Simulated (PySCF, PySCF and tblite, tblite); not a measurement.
# C₅H₁₀N₂: a path driven as rotation about a bond, and NMR exchange

How fast is rotation about a bond in C₅H₁₀N₂ (`[H]/N=C(C)/C=C(/C)N`), and when do the exchanging lines merge?

Programs: PySCF 2.14.0 with density-fitted response routines of our own, and tblite 0.8.0. All values are computed, except where a source is named. Atoms count from 0 throughout.

## (1) The molecule as given

17 atoms, charge 0, multiplicity 1; geometry from: force field or distance geometry start.

Bonds of the start (Å): C0–C1 1.50, C0–H7 1.08, C0–H8 1.09, C0–H9 1.10, C1–C3 1.49, C1–N2 1.29, C3–C4 1.34, C3–H11 1.10, C4–C5 1.50, C4–N6 1.39, C5–H12 1.08, C5–H13 1.10, C5–H14 1.10, N2–H10 1.04, N6–H15 1.04, N6–H16 1.02.

## (2) GFN2-xTB relaxation, start minimum

Job settings and geometry (Å):

```
{"job": {"xc": "GFN2-xTB", "basis": "xTB", "kind": "relax"}, "charge": 0, "multiplicity": 1}
C     -2.352500    -1.067300     0.058500
C     -1.287800    -0.026000     0.255800
N     -1.589000     1.206600     0.481800
C      0.129300    -0.492600     0.236900
C      1.149900     0.271800    -0.159400
C      2.554000    -0.265700    -0.166100
N      1.004500     1.580700    -0.613100
H     -1.930300    -2.031800    -0.200800
H     -3.019900    -0.743300    -0.746100
H     -2.945600    -1.168300     0.985100
H     -2.621400     1.321300     0.461200
H      0.290800    -1.525600     0.567800
H      2.975300    -0.228100    -1.163700
H      2.610400    -1.304400     0.178100
H      3.190100     0.343200     0.500100
H      0.083700     1.947900    -0.302900
H      1.751400     2.193700    -0.289800
```

Started as:

```sh
OMP_NUM_THREADS=1 python ens_run.py task.json out
```

One launch serves the whole session.

The program printed:

```text
step      E/eV     max force
  0    -587.80879    1.709
  1    -587.87564    1.007
  2    -587.90506    0.571
  3    -587.93315    0.461
  4    -587.94935    0.418
  5    -587.96281    0.467
  6    -587.98295    0.427
  7    -587.99803    0.278
  8    -588.00675    0.229
  9    -588.01464    0.213
 10    -588.02179    0.211
 11    -588.02807    0.180
 12    -588.03343    0.165
 13    -588.03915    0.165
 14    -588.04480    0.261
 15    -588.05053    0.241
 16    -588.05626    0.202
 17    -588.06479    0.243
 18    -588.07380    0.279
 19    -588.08405    0.266
 20    -588.09179    0.325
 21    -588.09826    0.220
 22    -588.10386    0.304
 23    -588.10921    0.197
 24    -588.11319    0.123
 25    -588.11484    0.089
 26    -588.11749    0.092
 27    -588.11929    0.103
 28    -588.12081    0.105
 29    -588.12203    0.082
 30    -588.12341    0.086
 31    -588.12469    0.073
 32    -588.12577    0.078
 33    -588.12677    0.090
 34    -588.12792    0.100
 35    -588.12920    0.079
 36    -588.13023    0.067
 37    -588.13093    0.064
 38    -588.13168    0.091
 39    -588.13274    0.106
 40    -588.13405    0.094
 41    -588.13526    0.068
 42    -588.13608    0.060
 43    -588.13662    0.059
 44    -588.13703    0.050
 45    -588.13736    0.041
 46    -588.13759    0.034
 47    -588.13772    0.026
 48    -588.13781    0.022
 49    -588.13788    0.021
 50    -588.13795    0.026
 51    -588.13803    0.027
 52    -588.13811    0.022
 53    -588.13818    0.020
 54    -588.13825    0.021
 55    -588.13832    0.021
 56    -588.13841    0.023
 57    -588.13851    0.023
 58    -588.13862    0.023
 59    -588.13872    0.028
 60    -588.13883    0.032
 61    -588.13898    0.031
 62    -588.13919    0.038
 63    -588.13942    0.037
 64    -588.13960    0.043
 65    -588.13973    0.040
 66    -588.13986    0.034
 67    -588.14005    0.039
 68    -588.14028    0.043
 69    -588.14051    0.028
 70    -588.14066    0.035
 71    -588.14079    0.029
 72    -588.14098    0.035
 73    -588.14123    0.034
 74    -588.14141    0.029
 75    -588.14153    0.026
 76    -588.14166    0.058
 77    -588.14195    0.054
 78    -588.14269    0.119
 79    -588.14371    0.105
 80    -588.14414    0.108
 81    -588.14437    0.117
 82    -588.14508    0.062
 83    -588.14538    0.070
 84    -588.14588    0.047
 85    -588.14648    0.095
 86    -588.14678    0.052
 87    -588.14711    0.042
 88    -588.14749    0.057
 89    -588.14780    0.066
 90    -588.14810    0.062
 91    -588.14841    0.039
 92    -588.14864    0.037
 93    -588.14886    0.028
 94    -588.14901    0.072
 95    -588.14934    0.042
 96    -588.14969    0.049
 97    -588.15008    0.060
 98    -588.15029    0.045
 99    -588.15064    0.050
100    -588.15100    0.047
101    -588.15125    0.087
102    -588.15167    0.050
103    -588.15216    0.042
104    -588.15268    0.051
105    -588.15338    0.069
106    -588.15409    0.090
107    -588.15488    0.095
108    -588.15554    0.091
109    -588.15632    0.089
110    -588.15713    0.069
111    -588.15785    0.071
112    -588.15840    0.064
113    -588.15872    0.046
114    -588.15889    0.067
115    -588.15909    0.033
116    -588.15925    0.019
117    -588.15936    0.017
118    -588.15941    0.013
119    -588.15944    0.011
120    -588.15946    0.011
121    -588.15947    0.009
122    -588.15948    0.007
123    -588.15949    0.007
124    -588.15949    0.007
125    -588.15950    0.008
126    -588.15950    0.006
127    -588.15951    0.007
128    -588.15951    0.008
129    -588.15952    0.009
130    -588.15953    0.008
131    -588.15953    0.007
132    -588.15954    0.007
133    -588.15955    0.007
134    -588.15956    0.007
135    -588.15956    0.007
136    -588.15957    0.005
137    -588.15958    0.006
138    -588.15958    0.008
139    -588.15960    0.009
140    -588.15961    0.009
141    -588.15962    0.009
142    -588.15964    0.009
143    -588.15965    0.010
144    -588.15968    0.011
145    -588.15971    0.016
146    -588.15975    0.017
147    -588.15980    0.015
148    -588.15984    0.013
149    -588.15988    0.012
150    -588.15989    0.010
151    -588.15990    0.011
152    -588.15991    0.007
153    -588.15992    0.005
154    -588.15993    0.006
155    -588.15994    0.010
156    -588.15995    0.011
157    -588.15996    0.009
158    -588.15997    0.009
159    -588.15998    0.008
160    -588.15999    0.006
161    -588.15999    0.006
162    -588.16000    0.005
163    -588.16000    0.006
164    -588.16001    0.006
165    -588.16002    0.008
166    -588.16003    0.010
167    -588.16004    0.011
168    -588.16004    0.008
169    -588.16005    0.005
170    -588.16005    0.005
171    -588.16005    0.004
172    -588.16006    0.007
173    -588.16006    0.004
174    -588.16006    0.004
175    -588.16007    0.005
176    -588.16007    0.005
177    -588.16007    0.004
178    -588.16007    0.003
```

The energy fell by 0.351 eV, and the atoms moved 0.45 Å (root mean square).

## (3) Relaxed scan, rotation

Job settings and geometry (Å):

```
{"job": {"xc": "GFN2-xTB", "basis": "xTB", "coordinate": [["t", [0, 1, 2, 10], 0.5], ["t", [3, 1, 2, 10], 0.5]], "kind": "drive"}, "charge": 0, "multiplicity": 1}
C     -2.349589    -1.094044     0.255016
C     -1.289478    -0.040867     0.037648
N     -1.551126     1.202355    -0.142932
C      0.062146    -0.515773     0.051879
C      1.151581     0.289098    -0.095774
C      2.551655    -0.243308    -0.034366
N      1.010212     1.606073    -0.323220
H     -2.285614    -1.850442    -0.525921
H     -3.347126    -0.656862     0.239990
H     -2.195118    -1.585601     1.214516
H     -2.542079     1.430459    -0.121559
H      0.208563    -1.572969     0.203730
H      3.082388    -0.008029    -0.956328
H      2.554242    -1.319619     0.106516
H      3.091868     0.218512     0.792084
H      0.039298     1.929932    -0.302115
H      1.801179     2.223116    -0.315799
```

The program printed:

```text
point  coordinate     E/eV
  0    -75.300     -588.11202
  1    -61.100     -587.96978
  2    -46.700     -587.74529
  3    -31.900     -587.46449
  4    -15.500     -587.84872
  5     -0.500     -587.72364
  6     14.800     -587.61315
  7     30.400     -587.55473
  8     46.300     -587.58097
  9     61.600     -588.03001
 10     76.000     -588.11055
 11     90.600     -588.12775
```

The highest point is number 3, 14.9 kcal/mol above the first.

## (4) Nudged elastic band, leg 1

Changed since step 3:

```diff
@@ -1,2 +1,2 @@
-{"job": {"xc": "GFN2-xTB", "basis": "xTB", "coordinate": [["t", [0, 1, 2, 10], 0.5], ["t", [3, 1, 2, 10], 0.5]], "kind": "drive"}, "charge": 0, "multiplicity": 1}
+{"job": {"xc": "GFN2-xTB", "basis": "xTB", "kind": "neb"}, "charge": 0, "multiplicity": 1}
 C     -2.349589    -1.094044     0.255016
```

The program printed:

```text
image   E - E0 / eV
  0       0.0000
  1       0.2253
  2       0.0555
  3       0.0419
  4       0.0238
  5       0.0095
  6      -0.0000
```

The highest point is number 1, 5.2 kcal/mol above the first.

## (5) Saddle search, leg 1

Job settings and geometry (Å):

```
{"job": {"xc": "GFN2-xTB", "basis": "xTB", "kind": "saddle"}, "charge": 0, "multiplicity": 1}
C     -2.357366    -1.055719     0.248945
C     -1.220844    -0.097513     0.026140
N     -1.425912     1.182768    -0.163531
C      0.091252    -0.576739     0.027914
C      1.172756     0.295314    -0.116344
C      2.581910    -0.215982    -0.014551
N      0.942219     1.569676    -0.323025
H     -2.437376    -1.736781    -0.597114
H     -3.303024    -0.528198     0.361349
H     -2.176390    -1.649984     1.142214
H     -2.369864     1.536793    -0.142146
H      0.265216    -1.629556     0.174861
H      3.123286     0.007464    -0.933291
H      2.603293    -1.287587     0.159489
H      3.091946     0.285557     0.808071
H     -0.307948     1.697623    -0.285924
H      1.726844     2.202865    -0.373056
```

The program printed:

```text
step      E/eV     max force
  0    -587.93481   0.0591
  1    -587.93817   0.1065
  2    -587.93720   0.0292
  3    -587.93871   0.0421
  4    -587.93870   0.0584
  5    -587.93833   0.0952
  6    -587.93881   0.0237
  7    -587.93886   0.0127
  8    -587.93886   0.0597
  9    -587.93895   0.0188
 10    -587.93896   0.0528
 11    -587.93901   0.0058
 12    -587.93907   0.0143
 13    -587.93911   0.0249
 14    -587.93919   0.0176
 15    -587.93926   0.0345
 16    -587.93939   0.0190
 17    -587.93941   0.0573
 18    -587.93946   0.0073
 19    -587.93953   0.0169
 20    -587.93960   0.0211
 21    -587.93970   0.0124
 22    -587.93977   0.0333
 23    -587.93975   0.0049
 24    -587.93981   0.0099
 25    -587.93987   0.0130
 26    -587.93993   0.0075
 27    -587.94000   0.0213
 28    -587.94006   0.0241
 29    -587.94011   0.0186
 30    -587.94000   0.0730
 31    -587.94017   0.0062
 32    -587.94022   0.0157
 33    -587.94027   0.0195
 34    -587.94032   0.0175
 35    -587.94037   0.0245
 36    -587.94044   0.0122
 37    -587.94047   0.0194
 38    -587.94043   0.0483
 39    -587.94051   0.0116
 40    -587.94054   0.0122
 41    -587.94057   0.0102
 42    -587.94059   0.0174
 43    -587.94060   0.0191
 44    -587.94057   0.0409
 45    -587.94062   0.0041
 46    -587.82182   1.4983
 47    -587.93537   0.3668
 48    -587.93986   0.0737
 49    -587.94002   0.0168
 50    -587.94003   0.0081
 51    -587.94004   0.0132
 52    -587.93939   0.1476
 53    -587.94006   0.0236
 54    -587.94009   0.0384
 55    -587.94021   0.0319
 56    -587.93996   0.0889
 57    -587.94031   0.0114
 58    -587.94035   0.0265
 59    -587.94041   0.0124
 60    -587.94036   0.0569
 61    -587.94045   0.0067
 62    -587.94049   0.0082
 63    -587.94051   0.0214
 64    -587.94054   0.0061
 65    -587.94051   0.0425
 66    -587.94056   0.0041
 67    -587.94058   0.0051
 68    -587.94059   0.0132
 69    -587.94061   0.0135
 70    -587.94061   0.0224
 71    -587.94064   0.0124
 72    -587.94066   0.0117
 73    -587.94067   0.0022
lowest wavenumbers (cm-1): -1422.5 24.1 27.4 112.7 175.6 273.0
```

Point group C2; 1 imaginary mode, 1422i cm⁻¹, carried by H15. Steps downhill from it reached both ends.

## (6) Nudged elastic band, leg 2

Job settings and geometry (Å):

```
{"job": {"xc": "GFN2-xTB", "basis": "xTB", "kind": "neb"}, "charge": 0, "multiplicity": 1}
C     -2.315859    -1.042152     0.360550
C     -1.187678    -0.116995     0.016119
N     -1.518428     1.101603    -0.444289
C      0.117659    -0.487205     0.140312
C      1.223828     0.379064    -0.139841
C      2.591031    -0.215565     0.100192
N      1.034593     1.577174    -0.558548
H     -2.962731    -1.181735    -0.504891
H     -2.916431    -0.616633     1.164384
H     -1.943465    -2.010528     0.679618
H     -2.468040     1.424719    -0.424157
H      0.349372    -1.482525     0.483395
H      3.377454     0.502635    -0.128219
H      2.726726    -1.096670    -0.525294
H      2.686186    -0.522579     1.140767
H     -0.715740     1.714261    -0.612776
H      1.888290     2.108232    -0.712088
```

The program printed:

```text
image   E - E0 / eV
  0       0.0000
  1       0.0397
  2       0.6093
  3       0.2537
  4       0.0344
  5       0.0170
  6       0.0000
```

The highest point is number 2, 14.1 kcal/mol above the first.

## (7) Saddle search, leg 2

Job settings and geometry (Å):

```
{"job": {"xc": "GFN2-xTB", "basis": "xTB", "kind": "saddle"}, "charge": 0, "multiplicity": 1}
C     -2.343387    -1.134695     0.177093
C     -1.234915    -0.134412     0.030478
N     -1.680406     1.195034    -0.179751
C      0.056514    -0.503697     0.089486
C      1.183474     0.393731    -0.068823
C      2.561797    -0.213783     0.048840
N      0.981945     1.630860    -0.297813
H     -2.382802    -1.780029    -0.699719
H     -3.290466    -0.612214     0.267221
H     -2.188414    -1.765385     1.049732
H     -1.266930     1.794613     0.533904
H      0.290395    -1.545016     0.261082
H      3.118947    -0.040052    -0.871919
H      2.523349    -1.282470     0.239706
H      3.104402     0.269490     0.861586
H     -1.267515     1.548704    -1.042253
H      1.834013     2.179321    -0.398850
```

The program printed:

```text
step      E/eV     max force
  0    -587.55076   0.0273
  1    -587.55386   0.1494
  2    -587.55229   0.0527
  3    -587.55389   0.0246
  4    -587.55584   0.0967
  5    -587.55483   0.0130
  6    -587.55628   0.0200
  7    -587.55784   0.0381
  8    -587.55961   0.0381
  9    -587.56167   0.0345
 10    -587.56456   0.0614
 11    -587.56787   0.0431
 12    -587.57207   0.1019
 13    -587.56983   0.0238
 14    -587.57240   0.0375
 15    -587.57506   0.0436
 16    -587.57790   0.0298
 17    -587.58163   0.0612
 18    -587.57952   0.0188
 19    -587.58169   0.0255
 20    -587.58388   0.0279
 21    -587.58608   0.0216
 22    -587.58905   0.0379
 23    -587.59185   0.0487
 24    -587.59411   0.0785
 25    -587.59644   0.0733
 26    -587.59992   0.0524
 27    -587.60345   0.1300
 28    -587.60179   0.0285
 29    -587.60400   0.0422
 30    -587.60600   0.0507
 31    -587.60781   0.0374
 32    -587.60974   0.0948
 33    -587.60880   0.0230
 34    -587.60990   0.0287
 35    -587.61093   0.0489
 36    -587.61191   0.0260
 37    -587.61290   0.0602
 38    -587.61235   0.0140
 39    -587.61286   0.0206
 40    -587.61334   0.0262
 41    -587.61377   0.0125
 42    -587.61413   0.0375
 43    -587.61396   0.0066
 44    -587.61417   0.0120
 45    -587.61432   0.0141
 46    -587.61440   0.0072
 47    -587.61442   0.0051
 48    -587.61442   0.0000
lowest wavenumbers (cm-1): -397.8 77.4 112.8 117.9 154.8 200.8
```

Point group Cs; 1 imaginary mode, 398i cm⁻¹, carried by H15, H10. Steps downhill from it reached both ends.

## (8) Shieldings, start: revPBE/pcSseg-1

Job settings and geometry (Å):

```
{"job": {"kind": "nmr", "xc": "revPBE", "basis": "pcSseg-1", "pop": false}, "charge": 0, "multiplicity": 1}
C     -2.349589    -1.094044     0.255016
C     -1.289478    -0.040867     0.037648
N     -1.551126     1.202355    -0.142932
C      0.062146    -0.515773     0.051879
C      1.151581     0.289098    -0.095774
C      2.551655    -0.243308    -0.034366
N      1.010212     1.606073    -0.323220
H     -2.285614    -1.850442    -0.525921
H     -3.347126    -0.656862     0.239990
H     -2.195118    -1.585601     1.214516
H     -2.542079     1.430459    -0.121559
H      0.208563    -1.572969     0.203730
H      3.082388    -0.008029    -0.956328
H      2.554242    -1.319619     0.106516
H      3.091868     0.218512     0.792084
H      0.039298     1.929932    -0.302115
H      1.801179     2.223116    -0.315799
```

The program printed:

```text
coarse grid: 13760 points
cycle   1  E = -305.7631744050  dE =  7.398e-01  |g| = 6.988e-01  |ddm| = 3.770e+00
cycle   2  E = -305.5311968000  dE =  2.320e-01  |g| = 1.164e+00  |ddm| = 2.115e+00
cycle   3  E = -305.8518518113  dE = -3.207e-01  |g| = 3.684e-01  |ddm| = 1.668e+00
cycle   4  E = -305.8877495772  dE = -3.590e-02  |g| = 3.560e-02  |ddm| = 3.696e-01
cycle   5  E = -305.8878638510  dE = -1.143e-04  |g| = 2.809e-02  |ddm| = 5.638e-02
cycle   6  E = -305.8880416663  dE = -1.778e-04  |g| = 6.267e-03  |ddm| = 2.506e-02
cycle   7  E = -305.8880471206  dE = -5.454e-06  |g| = 4.040e-03  |ddm| = 9.899e-03
cycle   8  E = -305.8880511215  dE = -4.001e-06  |g| = 6.183e-04  |ddm| = 4.262e-03
final grid: 131744 points
cycle   9  E = -305.9254027034  dE = -7.018e-05  |g| = 1.443e-02  |ddm| = 6.979e-02
cycle  10  E = -305.9253416088  dE =  6.109e-05  |g| = 2.159e-02  |ddm| = 3.494e-02
cycle  11  E = -305.9254507818  dE = -1.092e-04  |g| = 3.842e-03  |ddm| = 2.197e-02
cycle  12  E = -305.9254546042  dE = -3.822e-06  |g| = 3.767e-04  |ddm| = 4.188e-03
cycle  13  E = -305.9254546367  dE = -3.253e-08  |g| = 1.293e-04  |ddm| = 5.298e-04
cycle  14  E = -305.9254546398  dE = -3.112e-09  |g| = 6.665e-05  |ddm| = 1.875e-04
cycle  15  E = -305.9254546407  dE = -8.718e-10  |g| = 3.630e-05  |ddm| = 9.180e-05
cycle  16  E = -305.9254546410  dE = -3.181e-10  |g| = 5.647e-06  |ddm| = 3.264e-05
converged SCF energy = -305.9254546410

GIAO shielding tensors (ppm)
atom      isotropic    diamagn.    paramagn.     s11        s22        s33       span
  0 C      149.408     249.476    -100.068    113.853    148.310    186.060     72.207
  1 C       14.065     251.387    -237.322    -77.838     -8.736    128.768    206.606
  2 N       -7.955     324.731    -332.686   -245.129     26.922    194.343    439.472
  3 C       90.641     254.622    -163.981      7.544    122.528    141.851    134.307
  4 C       31.703     253.526    -221.822    -53.965     11.491    137.585    191.550
  5 C      158.691     247.143     -88.453    136.083    152.198    187.790     51.707
  6 N      145.650     322.612    -176.962     43.970    192.616    200.364    156.394
  7 H       29.312      29.710      -0.398     25.740     28.752     33.445      7.706
  8 H       30.606      29.684       0.923     27.610     29.391     34.818      7.209
  9 H       29.294      29.826      -0.532     25.666     28.822     33.394      7.728
 10 H       23.441      33.579     -10.138     18.506     25.098     26.719      8.212
 11 H       27.118      35.866      -8.748     24.153     25.230     31.972      7.820
 12 H       29.778      28.297       1.481     26.341     27.974     35.019      8.678
 13 H       30.196      30.111       0.085     26.080     29.632     34.877      8.797
 14 H       29.786      28.470       1.317     26.489     27.932     34.938      8.449
 15 H       19.302      32.857     -13.555      6.828     18.874     32.204     25.376
 16 H       27.491      32.445      -4.955     23.439     25.980     33.053      9.614
```

It took 24 s on 1 thread of Arm Neoverse V2, shared host; peak memory 0.65 GiB.

Key values: HOMO -4.51 eV, LUMO -0.92 eV; dipole 1.10 D.

[end of part 1 of 2]
